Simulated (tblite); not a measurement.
Ca₂GeTe₃: GFN1-xTB, run from Python

These are simulated results from tblite 0.8.0, not measurements. The cell was built from a prototype and was relaxed with r2SCAN in plane waves (unnamed code). It may be hypothetical. All runs are without spin polarisation.

Space group I4/mmm (No. 139), tetragonal; a = 4.420 Å, c = 18.894 Å in the conventional setting, 30.77 Å³ an atom. Around Ge lie 6 Te at 3.07–3.13 Å; around Te lie 1 Ge at 3.07 Å and 5 Ca at 3.13–3.23 Å; around Ca lie 6 Te at 3.13–3.23 Å; around Te lie 4 Ge at 3.13 Å and 2 Ca at 3.15 Å.

tblite solves periodic systems at the zone centre alone, so the script builds a cluster of 2×2×1 conventional cells (48 atoms), which folds in a coarse mesh of k points.

Input script:

```python
import json
from ase import Atoms
from ase.build import make_supercell
from ase.units import Bohr, GPa, Hartree
from tblite.interface import Calculator

atoms = Atoms(['Ge', 'Te', 'Ca', 'Te', 'Ca', 'Te'],
              cell=[[-2.21016111, 2.21016111, 9.4471513], [2.21016111, -2.21016111, 9.4471513], [2.21016111, 2.21016111, -9.4471513]],
              scaled_positions=[[0.0, 0.0, 0.0], [0.837583893, 0.837583893, 0.0], [0.33344263, 0.33344263, 0.0], [0.162416107, 0.162416107, 0.0], [0.66655737, 0.66655737, 0.0], [0.5, 0.5, 0.0]],
              pbc=True)
cluster = make_supercell(atoms, [[0, 2, 2], [2, 0, 2], [1, 1, 0]])
calc = Calculator('GFN1-xTB', cluster.numbers, cluster.positions / Bohr, lattice=cluster.cell[:] / Bohr, periodic=cluster.pbc)
calc.set('temperature', 0.02 / Hartree)
calc.set('max-iter', 150)
res = calc.singlepoint()
levels = res.get('orbital-energies') * Hartree
nv = round(res.get('orbital-occupations').sum() / 2)
cells = len(cluster) // len(atoms)
out = {'energy_per_cell': res.get('energy') * Hartree / cells, 'homo': levels[nv - 1], 'lumo': levels[nv],
       'stress': (-res.get('virial') * Hartree / cluster.get_volume() / GPa).tolist(), 'charges': res.get('charges')[:len(atoms)].tolist(), 'electrons': 2 * nv / cells}
json.dump(out, open('results.json', 'w'))
for key, value in out.items():
    print(key, value)
```

Command: `python run.py`. It took 10 s on 1 thread of Arm Neoverse V1, on a shared host, peak memory 0.12 GiB.

Output:

```
------------------------------------------------------------
  cycle        total energy    energy error   density error
------------------------------------------------------------
      1     -111.6416083215  -1.1135887E+02   7.1412211E-01
      2     -92.21835753955   1.9423251E+01   1.3298777E+00
      3     -116.8731481393  -2.4654791E+01   3.4818015E-01
      4     -111.0890607152   5.7840874E+00   6.3810523E-01
      5     -111.9528371385  -8.6377642E-01   4.4765617E-01
      6     -116.6043207131  -4.6514836E+00   3.1415697E-01
      7     -106.8622137718   9.7421069E+00   3.4844676E-01
      8     -117.7337897509  -1.0871576E+01   2.9578415E-01
      9     -117.8039277731  -7.0138022E-02   2.9663713E-01
     10     -116.4439292030   1.3599986E+00   3.0979669E-01
     11     -116.9034636462  -4.5953444E-01   2.2223123E-01
     12     -116.8976063747   5.8572715E-03   2.2220695E-01
     13     -116.9719717577  -7.4365383E-02   2.1574938E-01
     14     -116.9671202380   4.8515198E-03   2.1722182E-01
     15     -116.3060898944   6.6103034E-01   3.4543192E-01
     16     -117.8392049390  -1.5331150E+00   3.3958733E-01
     17     -118.0883183575  -2.4911342E-01   3.5925846E-01
     18     -115.1957265917   2.8925918E+00   2.5700846E-01
     19     -115.5368543065  -3.4112771E-01   2.7464098E-01
     20     -115.7231248003  -1.8627049E-01   3.3683796E-01
     21     -115.9746578785  -2.5153308E-01   5.4672566E-01
     22     -115.9658138413   8.8440372E-03   5.4708075E-01
     23     -116.2750252889  -3.0921145E-01   4.8636866E-01
     24     -116.2160725061   5.8952783E-02   3.8749394E-01
     25     -116.4245021077  -2.0842960E-01   4.7850267E-01
     26     -116.7909467742  -3.6644467E-01   5.8329302E-01
     27     -117.1132786030  -3.2233183E-01   6.2072851E-01
     28     -117.0584339870   5.4844616E-02   6.1576463E-01
     29     -117.0766132373  -1.8179250E-02   6.1829218E-01
     30     -116.8407504960   2.3586274E-01   5.7188890E-01
     31     -116.7377158115   1.0303468E-01   5.1622249E-01
     32     -116.6464756066   9.1240205E-02   5.4769674E-01
     33     -116.8360643584  -1.8958875E-01   6.1387816E-01
     34     -116.8288752259   7.1891326E-03   5.9590245E-01
     35     -116.8307120453  -1.8368194E-03   5.9368804E-01
     36     -116.7816133827   4.9098663E-02   5.8873370E-01
     37     -116.5532030896   2.2841029E-01   4.9352835E-01
     38     -116.6260912257  -7.2888136E-02   5.2875087E-01
     39     -116.0167307637   6.0936046E-01   3.8552326E-01
     40     -116.1666003159  -1.4986955E-01   3.6402196E-01
     41     -116.3012958994  -1.3469558E-01   3.5055549E-01
     42     -116.8354175885  -5.3412169E-01   2.4266682E-01
     43     -116.3269106477   5.0850694E-01   3.8249456E-01
     44     -117.0425616354  -7.1565099E-01   2.3706893E-01
     45     -116.6381991314   4.0436250E-01   3.3320214E-01
     46     -116.8309033128  -1.9270418E-01   3.0810777E-01
     47     -116.5416196821   2.8928363E-01   2.3919015E-01
     48     -116.3226270621   2.1899262E-01   2.3021435E-01
     49     -116.6845966537  -3.6196959E-01   2.3431300E-01
     50     -116.7680645389  -8.3467885E-02   2.3707217E-01
[... 5 lines left out ...]
     56     -116.1060283549   5.9048655E-02   2.4670396E-01
     57     -116.0776541746   2.8374180E-02   2.4567918E-01
     58     -116.0541765446   2.3477630E-02   2.4643308E-01
     59     -116.0875610246  -3.3384480E-02   2.4573354E-01
     60     -116.0806328317   6.9281929E-03   2.4460418E-01
     61     -116.0642353015   1.6397530E-02   2.4195678E-01
     62     -116.1033404797  -3.9105178E-02   2.3994930E-01
     63     -116.1468468677  -4.3506388E-02   2.3731326E-01
     64     -116.1794944971  -3.2647629E-02   2.3487644E-01
     65     -116.1904243994  -1.0929902E-02   2.3436669E-01
     66     -116.1724645874   1.7959812E-02   2.3132339E-01
     67     -116.1546020521   1.7862535E-02   2.2824518E-01
     68     -116.1551288268  -5.2677470E-04   2.2913754E-01
     69     -116.1602707637  -5.1419369E-03   2.2347101E-01
     70     -116.1564140359   3.8567278E-03   2.1609499E-01
     71     -116.1566167320  -2.0269607E-04   2.1604958E-01
     72     -116.1394959294   1.7120803E-02   2.1546795E-01
     73     -116.1607924721  -2.1296543E-02   2.1850831E-01
     74     -116.2384610409  -7.7668569E-02   2.2193191E-01
     75     -116.2924028804  -5.3941840E-02   2.2201053E-01
     76     -116.2543185208   3.8084360E-02   2.1716047E-01
     77     -116.2388213557   1.5497165E-02   2.1483908E-01
     78     -116.5457983051  -3.0697695E-01   1.7403652E-01
     79     -116.8218054541  -2.7600715E-01   1.5014544E-01
     80     -116.9575911437  -1.3578569E-01   1.3926364E-01
     81     -116.9894564224  -3.1865279E-02   1.3830578E-01
     82     -117.1616294323  -1.7217301E-01   1.7284996E-01
     83     -117.1959541149  -3.4324683E-02   1.8277414E-01
     84     -117.2039047606  -7.9506457E-03   1.8448644E-01
     85     -117.1967974587   7.1073019E-03   1.8269369E-01
     86     -117.2095159530  -1.2718494E-02   1.8421763E-01
     87     -117.1774254853   3.2090468E-02   1.7981695E-01
     88     -117.1543351534   2.3090332E-02   1.7599807E-01
     89     -117.1098750266   4.4460127E-02   1.8050621E-01
     90     -116.9436760549   1.6619897E-01   2.2162611E-01
     91     -116.1716845965   7.7199146E-01   4.2805718E-01
     92     -119.2625687503  -3.0908842E+00   7.0256704E-01
     93     -155.6217934567  -3.6359225E+01   1.1793692E+00
     94     -224.1959842351  -6.8574191E+01   1.5102609E+00
     95     -225.7177265154  -1.5217423E+00   1.5156658E+00
     96     -221.7733426001   3.9443839E+00   1.5039803E+00
     97     -223.1027119143  -1.3293693E+00   1.5087997E+00
     98     -201.5015958231   2.1601116E+01   1.4228843E+00
     99     -315.8673268175  -1.1436573E+02   1.8057940E+00
    100     -327.2497006409  -1.1382374E+01   1.8338049E+00
    101     -440.0736516081  -1.1282395E+02   2.0975636E+00
    102     -409.5281264255   3.0545525E+01   2.0251762E+00
    103     -433.9492458906  -2.4421119E+01   2.0754994E+00
    104     -459.6057749141  -2.5656529E+01   2.1302089E+00
    105     -501.7221848847  -4.2116410E+01   2.2219256E+00
    106     -460.9158773062   4.0806308E+01   2.1294487E+00
    107     -543.9033421273  -8.2987465E+01   2.2848607E+00
    108     -530.2617538957   1.3641588E+01   2.2576593E+00
    109     -523.3195552157   6.9421987E+00   2.2445966E+00
    110     -548.8604634623  -2.5540908E+01   2.2878434E+00
    111     -540.1980372465   8.6624262E+00   2.2728573E+00
    112     -547.7484534362  -7.5504162E+00   2.2858104E+00
    113     -535.1321143487   1.2616339E+01   2.2643841E+00
    114     -528.5376904214   6.5944239E+00   2.2540303E+00
    115     -543.6482354235  -1.5110545E+01   2.2810252E+00
    116     -597.3253811693  -5.3677146E+01   2.3693863E+00
    117     -588.0998893933   9.2254918E+00   2.3539428E+00
    118     -478.2842371671   1.0981565E+02   2.1636397E+00
    119     -354.5588832347   1.2372535E+02   1.9161477E+00
    120     -309.6434161711   4.4915467E+01   1.8011776E+00
    121     -319.7190314204  -1.0075615E+01   1.8506121E+00
    122     -550.1701282233  -2.3045110E+02   2.3331630E+00
    123     -561.0185018619  -1.0848374E+01   2.3578455E+00
    124     -449.2901351103   1.1172837E+02   2.1582340E+00
    125     -591.0324216202  -1.4174229E+02   2.4054518E+00
    126     -530.6483654317   6.0384056E+01   2.3128878E+00
    127     -544.2211373637  -1.3572772E+01   2.3354342E+00
    128     -356.9613218558   1.8725982E+02   1.9556323E+00
    129     -372.2327106684  -1.5271389E+01   1.9956106E+00
    130     -436.1715770975  -6.3938866E+01   2.1362209E+00
    131     -386.9414379152   4.9230139E+01   2.0301472E+00
    132     -407.4953685216  -2.0553931E+01   2.0724099E+00
    133     -353.1690301256   5.4326338E+01   1.9463528E+00
    134     -360.0503436494  -6.8813135E+00   1.9629871E+00
    135     -442.0552141263  -8.2004870E+01   2.1466915E+00
    136     -566.0488033334  -1.2399359E+02   2.3714404E+00
    137     -474.9955056191   9.1053298E+01   2.2074758E+00
    138     -486.6601865952  -1.1664681E+01   2.2287130E+00
    139     -523.2705964650  -3.6610410E+01   2.2997329E+00
    140     -551.3815485035  -2.8110952E+01   2.3480549E+00
    141     -432.7146910271   1.1866686E+02   2.1235272E+00
    142     -391.6915963859   4.1023095E+01   2.0355797E+00
    143     -380.1211382189   1.1570458E+01   2.0157534E+00
    144     -491.1550360685  -1.1103390E+02   2.2409146E+00
    145     -665.3704302722  -1.7421539E+02   2.5300608E+00
    146     -510.9662926569   1.5440414E+02   2.2843915E+00
    147     -701.8522323867  -1.9088594E+02   2.5897923E+00
    148     -619.5515536366   8.2300679E+01   2.4772203E+00
    149     -573.9035402163   4.5648013E+01   2.4039328E+00
    150     -596.0151268679  -2.2111587E+01   2.4413850E+00
------------------------------------------------------------

 total:                                   9.456 sec
tblite.exceptions.TBLiteRuntimeError: SCF not converged in 150 cycles
```

The self-consistent cycle didn't converge within its limit, so this run gives no property of the crystal.

xTB was fitted mostly to molecules, and a small cluster samples few k points, so gaps, pressures and kinks along a curve can be far from a solid's.

No spin-orbit coupling is included; it can move band edges with weight on the heavy atoms by tenths of an eV.
